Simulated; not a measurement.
# TaOsN3: from a guess to a relaxed structure, part 2 of 2

Aim: relax a trial structure of TaOsN3 and see where it ends.

DFT PBE, scalar-relativistic, plane waves, PAW. Earlier steps stand in the parts before.

## 4. Full relaxation

The end of the coarse run is made exact in the group found at a tolerance of 0.06 Å and reduced to its primitive cell. The moments had died out, so spin is switched off.

Input file input.yaml:

```yaml
crystal:
  lattice:
    - [3.8286610733, 0.0, 0.0]
    - [0.0, 3.8286610733, 0.0]
    - [0.0, 0.0, 3.8286610733]
  atoms:
    - { symbol: Ta, position: [0.5, 0.5, 0.5] }
    - { symbol: Os, position: [0.0, 0.0, 0.0] }
    - { symbol: "N", position: [0.5, 0.0, 0.0] }
    - { symbol: "N", position: [0.0, 0.5, 0.0] }
    - { symbol: "N", position: [0.0, 0.0, 0.5] }
basis:
  ecutwfc: 420
kpoints:
  mp_grid: { grid: [10, 10, 10] }
hamiltonian:
  xc: pbe
scf:
  occupations: { method: gaussian, width: 0.1 }
output:
  forces: true
  stress: true
  eigenvalues: true
relax:
  adjacent_minimum: "off"
  f_tol: 0.01
  max_steps: 80
  cell: { stress_tol: 0.05 }
```

Started as:

```console
> dft run input.yaml --threads 1 --pin off --max-ram 2048MiB --backend cpu --events-out ev --progress --plain --runs-dir out
```

Log, shortened:

```text
Warning: RAYON_NUM_THREADS=1 ignored (pool sized by the plan → 1); use --threads N
[...]
Pseudopotentials: kind: paw
Pseudopotential: Ta, paw, valence charge 13, recommended cutoff 420 eV (normal), Ta.paw
Pseudopotential: Os, paw, valence charge 16, recommended cutoff 420 eV (normal), Os.paw
Pseudopotential: N, paw, valence charge 5, recommended cutoff 420 eV (normal), N.paw
Functional definition: PBE
[...]
Crystal: 5 atoms, lattice volume = 56.123 Å³
Basis set: ecut = 420 eV, 1045 PW (Γ), exchange–correlation on 54×54×54 points (8 copies of the dense FFT grid, shifted against one another)
Bands: 27, of which v1, the nominal top of the filled ones, is band 22 counted from 1 (21 counted from 0)
Symmetry: 48 space group operations
Space group: Pm-3m (ITA 221), of the structure as read, at distance tolerance 3.8e-5 Å
k-points: 56 of 1000
[...]
  P = ⅓ Tr σ = -0.0288 GPa (-0.288 kbar)
--- Band table (eV; the first three rows and the last of 56) ---
[... band rows left out ...]
[...]
--- Relaxed structure (2 steps of the walk, 2 accepted, 1 SCFs on fresh bases) ---
  F+E_penalty+E_count = -22463.71025666 eV   max|allowed force component| = 3.702e-29 eV/Å   (the final SCF, on the basis selected at the relaxed cell)
  cell:  # Å, volume = 56.1608 Å³
    - [3.8295209027810166, 8.024708101613482e-36, 4.012354050806741e-36]
    - [0.0, 3.8295209027810166, 1.0030885127016853e-36]
    - [-8.024708101613482e-36, 1.0030885127016853e-36, 3.8295209027810166]
  atoms:
    - { symbol: Ta, position: [0.49999999999999994, 0.49999999999999994, 0.49999999999999994] }
    - { symbol: Os, position: [2.6199459641307526e-37, -6.222371664810539e-38, -8.187331137908603e-40] }
    - { symbol: N, position: [0.49999999999999994, -6.222371664810544e-38, -9.006064251699487e-39] }
    - { symbol: N, position: [6.549864910326881e-38, 0.49999999999999994, -9.006064251699487e-39] }
    - { symbol: N, position: [6.549864910326881e-38, -5.403638551019679e-38, 0.49999999999999994] }
```

Run time: 15 s. Hardware: 1 thread of Arm Neoverse V1, shared host; peak memory 0.38 GiB.

The steps of the relaxation:

```
step  E - E(step 1) (eV/cell)  largest force component (eV/Å)  pressure (GPa)  volume (Å³)
   1                   0.0000                          0.0000            0.16        56.12
   2                   0.0001                          0.0000           -0.03        56.16
   3                  -0.0001                          0.0000           -0.03        56.16
```

Step 1 is the start. Step 3 repeats the geometry before it on a plane-wave basis chosen anew for that cell, so its energy need not be comparable with the rows above.

|  | before | after | change |
| --- | --- | --- | --- |
| a (Å) | 3.829 | 3.830 | 0.0 % |
| b (Å) | 3.829 | 3.830 | 0.0 % |
| c (Å) | 3.829 | 3.830 | 0.0 % |
| volume (Å³/atom) | 11.22 | 11.23 | +0.1 % |
| shortest distance (Å) | 1.914 | 1.915 | 0.0 % |
| space group (0.01 Å) | Pm-3m | Pm-3m | same |

The run keeps the 48 symmetry operations of the start, so it could not have lowered the symmetry.

## 5. Changed: mp_grid.grid [5, 5, 5], mp_grid.shift [0.5, 0.5, 0.5]

Input file input.yaml:

```yaml
crystal:
  lattice:
    - [3.8295209028, 0.0, 0.0]
    - [0.0, 3.8295209028, 0.0]
    - [0.0, 0.0, 3.8295209028]
  atoms:
    - { symbol: Ta, position: [0.5, 0.5, 0.5] }
    - { symbol: Os, position: [0.0, 0.0, 0.0] }
    - { symbol: "N", position: [0.5, 0.0, 0.0] }
    - { symbol: "N", position: [0.0, 0.5, 0.0] }
    - { symbol: "N", position: [0.0, 0.0, 0.5] }
basis:
  ecutwfc: 420
kpoints:
  mp_grid: { grid: [5, 5, 5], shift: [0.5, 0.5, 0.5] }
hamiltonian:
  xc: pbe
scf:
  occupations: { method: gaussian, width: 0.1 }
output:
  forces: true
  eigenvalues: true
  stress: true
```

Started as:

```console
> dft run input.yaml --threads 1 --pin off --max-ram 2048MiB --backend cpu --events-out ev --progress --plain --runs-dir out
```

Log, shortened:

```text
Warning: RAYON_NUM_THREADS=1 ignored (pool sized by the plan → 1); use --threads N
[...]
[... 5 set-up lines as earlier in the session ...]
[...]
Crystal: 5 atoms, lattice volume = 56.161 Å³
Basis set: ecut = 420 eV, 1045 PW (Γ), exchange–correlation on 54×54×54 points (8 copies of the dense FFT grid, shifted against one another)
Bands: 27, of which v1, the nominal top of the filled ones, is band 22 counted from 1 (21 counted from 0)
[... 2 set-up lines as earlier in the session ...]
k-points: 10 of 125
[...]
SCF iter   1: F=—  HF=-22463.702826 eV  |F-HF|=—  |Δ(HF+E_count)|=         —  Δρ=1.19e-2  dr2=9.56e-2  ethr=1.77e-3  ⟨swp⟩=5.1  Hψ=1010  notcnv=0
[...]
SCF iter   7: F=-22463.688297 eV  HF=-22463.688297 eV  |F-HF|=4.73e-11  |Δ(HF+E_count)|=   3.08e-9  Δρ=1.68e-6  dr2=1.45e-9  ethr=2.27e-10  ⟨swp⟩=5.3  Hψ=863  notcnv=0
[...]
SCF converged after 7 iterations
Free energy (F): -22463.688297 eV
[...]
E sigma→0 (E₀):  -22463.676756 eV
Entropy (-TS):   -0.023082 eV (-4.616 meV/atom)
Fermi energy:    16.890221 eV
[...]
--- Forces (eV/Å), atoms counted from 1 ---
  atom   1  Ta     0.00000000    -0.00000000    -0.00000000
  atom   2  Os     0.00000000    -0.00000000     0.00000000
  atom   3  N      0.00000000    -0.00000000     0.00000000
  atom   4  N      0.00000000    -0.00000000     0.00000000
  atom   5  N      0.00000000    -0.00000000    -0.00000000
[...]
--- Stress (GPa, compression-positive) ---
        0.090114       0.000000      -0.000000
        0.000000       0.090114       0.000000
        0.000000       0.000000       0.090114
  P = ⅓ Tr σ = 0.0901 GPa (0.901 kbar)
--- Band table (eV; the first three rows and the last of 10) ---
[... band rows left out ...]
[...]
```

Run time: 1.2 s. Hardware: 1 thread of Arm Neoverse V1, shared host; peak memory 0.29 GiB.

| run | ending | energy change | pressure (GPa) | gap (eV) | force (eV/Å) | cycles | time |
| --- | --- | --- | --- | --- | --- | --- | --- |
| step 4 | converged | 0 | 0.0 | 0.00 | 0.00 | - | 15 s |
| variant | converged | +4.4 meV/atom | 0.1 | 0.00 | 0.00 | 7 | 1.2 s |

Changing the k-point mesh moves the energy by +4.4 meV/atom. Sampling errors of the energy have no fixed sign. The variant is not converged in its settings.

## 6. Summary of results

What follows sums up all 2 parts. Changes of volume or cell count from the first structure of part 1.

| quantity | value |
| --- | --- |
| symmetry at the end (tolerance 0.05 Å) | space group Pm-3m (No. 221) |
| conventional cell | a = 3.830 Å, b = 3.830 Å, c = 3.830 Å, α = 90.00°, β = 90.00°, γ = 90.00° |
| volume | 11.23 Å³/atom |
| energy over the elements (uncorrected; H, N, O, F and Cl as molecules) | +1.03 eV/atom |
| gap on the mesh | none (metal) |

In words: The space group Pm-3m (No. 221) is kept, and the volume per atom grows by 11.0 % from the first guess. The formation energy is positive, so the separate elements lie lower. No finished test with a distortion of lower symmetry is shown, so the end may be a saddle point. The runs treat Os, Ta without spin-orbit coupling. Other magnetic orders were not searched.
